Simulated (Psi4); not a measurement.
# r2SCAN/cc-pVTZ (density fitting, sweep point 2) run of C2H6AlN (SMILES CC#[N+][AlH3-])

What is the vertical electron affinity of C2H6AlN at r2SCAN/cc-pVTZ (density fitting, sweep point 2)? The job is set up through a Python script.

Program for the calculation: Psi4 1.11.

## 1. The system as given

The species is C2H6AlN (10 atoms), meant as a singlet with charge 0. SMILES: `CC#[N+][AlH3-]`. The shape is that of a PBE0-D4/def2-TZVP optimisation.

Bond lengths: C1–C2 1.442 Å, C2–N3 1.143 Å, N3–Al4 2.024 Å, C1–H5 1.091 Å, C1–H6 1.091 Å, C1–H7 1.091 Å, Al4–H8 1.600 Å, Al4–H9 1.600 Å, Al4–H10 1.600 Å. Some angles: C1–C2–N3 180.0°, C2–N3–Al4 179.8°, C2–C1–H5 109.6°, C2–C1–H6 109.7°, C2–C1–H7 109.6°, N3–Al4–H8 99.2°, N3–Al4–H9 99.2°, N3–Al4–H10 99.2°, H5–C1–H6 109.3°, H5–C1–H7 109.3°.

## 2. The energy at r2SCAN/cc-pVTZ (density fitting, sweep point 2)

Contents of c2h6aln.py:

```python
import psi4

psi4.set_memory(1600000000)
psi4.set_num_threads(1)
psi4.set_output_file('psi4.out', False)

molecule = psi4.geometry("""
0 1
C     -0.999500     1.544300    -1.216600
C     -0.344500     0.533500    -0.424400
N      0.175300    -0.267700     0.204000
Al     1.099600    -1.682300     1.317900
H     -1.498900     2.258500    -0.560000
H     -1.738400     1.077100    -1.869700
H     -0.261100     2.069000    -1.825000
H      0.538100    -2.991100     0.588600
H      0.491000    -1.317100     2.752000
H      2.621300    -1.275300     1.036200
symmetry c1
""")

psi4.set_options({
    'basis': 'cc-pVTZ',
    'puream': True,
    'scf_type': 'df',
    'dft_radial_points': 99,
    'dft_spherical_points': 590,
})

e_tot = psi4.energy("r2scan")
print(f'r2scan energy: {e_tot:.10f} Eh')
```

The run is started by

```sh
$ python c2h6aln.py
```

psi4.out:

```text
[...]
  Running in c1 symmetry.
[...]
  Nuclear repulsion =  131.584283528494694
[...]
  Multiplicity = 1
[...]
  Nalpha       = 19
  Nbeta        = 19
[...]
    Number of basis functions: 208
[...]
   @DF-RKS iter   1:  -376.61125109060646   -5.06491e-01   4.00395e-03 ADIIS/DIIS
[...]
   @DF-RKS iter   9:  -376.92903379770900   -6.08066e-08   2.03371e-07 DIIS
[...]
    Orbital Energies [Eh]
    ---------------------
    Doubly Occupied:
       1A    -55.707345     2A    -14.229446     3A    -10.150801
       4A    -10.130048     5A     -4.006977     6A     -2.548575
       7A     -2.541731     8A     -2.541729     9A     -0.948017
      10A     -0.796717    11A     -0.543340    12A     -0.481800
      13A     -0.481781    14A     -0.474747    15A     -0.376046
      16A     -0.376042    17A     -0.311233    18A     -0.228611
      19A     -0.228602
[...]
  @DF-RKS Final Energy:  -376.92903379770900
   => Energetics <=
    Nuclear Repulsion Energy =            131.5842835284946943
    One-Electron Energy =                -777.9591590579186686
    Two-Electron Energy =                 307.9320086743280172
    DFT Exchange-Correlation Energy =     -38.4861669426130106
    Empirical Dispersion Energy =           0.0000000000000000
    VV10 Nonlocal Energy =                  0.0000000000000000
    Total Energy =                       -376.9290337977089962
[...]
 Multipole Moments:
 ------------------------------------------------------------------------------------
     Multipole            Electronic (a.u.)      Nuclear  (a.u.)        Total (a.u.)
 ------------------------------------------------------------------------------------
 L = 1.  Multiply by 2.5417464519 to convert [e a0] to [Debye]
 Dipole X            :          0.4471757           -1.9450842           -1.4979085
 Dipole Y            :         -0.7032247            3.0049627            2.3017380
 Dipole Z            :          0.5456268           -2.3539534           -1.8083266
 Magnitude           :                                                    3.2881261
[...]
```

The script printed:

```text
r2scan energy: -376.9290337977 Eh
```

It took 1.8 min on 1 thread of Intel Xeon at 2.60GHz (Ice Lake), shared host; peak memory 1.5 GiB.

## 3. The doublet anion at the same level

Contents of run.py:

```python
import psi4

psi4.set_memory(1600000000)
psi4.set_num_threads(1)
psi4.set_output_file('output.dat', False)

geom = psi4.geometry("""
-1 2
C     -0.999500     1.544300    -1.216600
C     -0.344500     0.533500    -0.424400
N      0.175300    -0.267700     0.204000
Al     1.099600    -1.682300     1.317900
H     -1.498900     2.258500    -0.560000
H     -1.738400     1.077100    -1.869700
H     -0.261100     2.069000    -1.825000
H      0.538100    -2.991100     0.588600
H      0.491000    -1.317100     2.752000
H      2.621300    -1.275300     1.036200
symmetry c1
""")

psi4.set_options({
    'basis': 'cc-pVTZ',
    'reference': 'uks',
    'puream': True,
    'scf_type': 'df',
    'dft_radial_points': 99,
    'dft_spherical_points': 590,
    'maxiter': 100,
})

e_tot, wfn = psi4.energy('r2scan', molecule=geom, return_wfn=True)
print(f'total energy {e_tot:.8f} hartree = {e_tot * 27.211386:.5f} eV')
```

The run is started by

```sh
$ python run.py
```

output.dat:

```text
[...]
  Running in c1 symmetry.
[...]
  Nuclear repulsion =  131.584283528494694
[...]
  Multiplicity = 2
[...]
  Nalpha       = 20
  Nbeta        = 19
[...]
    Number of basis functions: 208
[...]
   @DF-UKS iter   1:  -376.35098656362425   -2.46226e-01   4.88544e-03 ADIIS/DIIS
[...]
   @DF-UKS iter  18:  -376.88634268939609   -4.39606e-07   6.86419e-07 DIIS
[...]
   @S^2 Observed:                7.538648536E-01
[...]
    Orbital Energies [Eh]
    ---------------------
    Alpha Occupied:
       1A    -55.553594     2A    -13.978169     3A     -9.911347
       4A     -9.891870     5A     -3.851954     6A     -2.391939
       7A     -2.387737     8A     -2.387473     9A     -0.709939
      10A     -0.572730    11A     -0.324693    12A     -0.269714
      13A     -0.265356    14A     -0.259796    15A     -0.156340
      16A     -0.155846    17A     -0.151554    18A     -0.083553
      19A     -0.081511    20A      0.132730
    Alpha Virtual:
      21A      0.150375    22A      0.154955    23A      0.166494
      24A      0.214868    25A      0.216793    26A      0.227013
[...]
  @DF-UKS Final Energy:  -376.88634268939609
   => Energetics <=
    Nuclear Repulsion Energy =            131.5842835284946943
    One-Electron Energy =                -785.3796808444770932
    Two-Electron Energy =                 315.6513290125155891
    DFT Exchange-Correlation Energy =     -38.7422743859292780
    Empirical Dispersion Energy =           0.0000000000000000
    VV10 Nonlocal Energy =                  0.0000000000000000
    Total Energy =                       -376.8863426893960877
  UHF NO Occupations:
  HONO-2 :   18  A 1.9995611
  HONO-1 :   19  A 1.9989839
[...]
 Multipole Moments:
 ------------------------------------------------------------------------------------
     Multipole            Electronic (a.u.)      Nuclear  (a.u.)        Total (a.u.)
 ------------------------------------------------------------------------------------
 L = 1.  Multiply by 2.5417464519 to convert [e a0] to [Debye]
 Dipole X            :          1.8279246           -1.9450842           -0.1171595
 Dipole Y            :         -1.7646339            3.0049627            1.2403289
 Dipole Z            :          2.0507186           -2.3539534           -0.3032348
 Magnitude           :                                                    1.2822220
[...]
```

On the terminal:

```text
total energy -376.88634269 hartree = -10255.59975 eV
```

Run time: 5.2 min. Hardware: 1 thread of Intel Xeon at 2.60GHz (Ice Lake), shared host; peak memory 1.5 GiB.

## 4. Summary of results

At r2SCAN/cc-pVTZ (density fitting, sweep point 2):

| quantity | value |
| --- | --- |
| singlet C2H6AlN: total energy | -376.92903 Eh |
| singlet C2H6AlN: dipole moment | 8.36 D |
| singlet C2H6AlN: HOMO energy | -6.22 eV |
| singlet C2H6AlN: LUMO energy | -1.60 eV |
| singlet C2H6AlN: HOMO–LUMO gap | 4.62 eV |
| doublet anion: total energy | -376.88634 Eh |
| doublet anion: HOMO energy (highest over α and β) | 3.61 eV |
| doublet anion: LUMO energy (lowest over α and β) | 4.09 eV |
| doublet anion: ⟨S²⟩ | 0.754 |
| vertical electron affinity (to the doublet anion) | -1.162 eV |

In words: The anion lies 1.16 eV (112 kJ/mol) above the neutral: the electron isn't bound at this level, and such a value depends on the basis. Without diffuse functions anions come out too high. The HOMO (doublet anion) lies at positive energy, 3.61 eV, from the functional's self-interaction, a short basis or an electron that isn't bound; only total energies against the neutral tell.
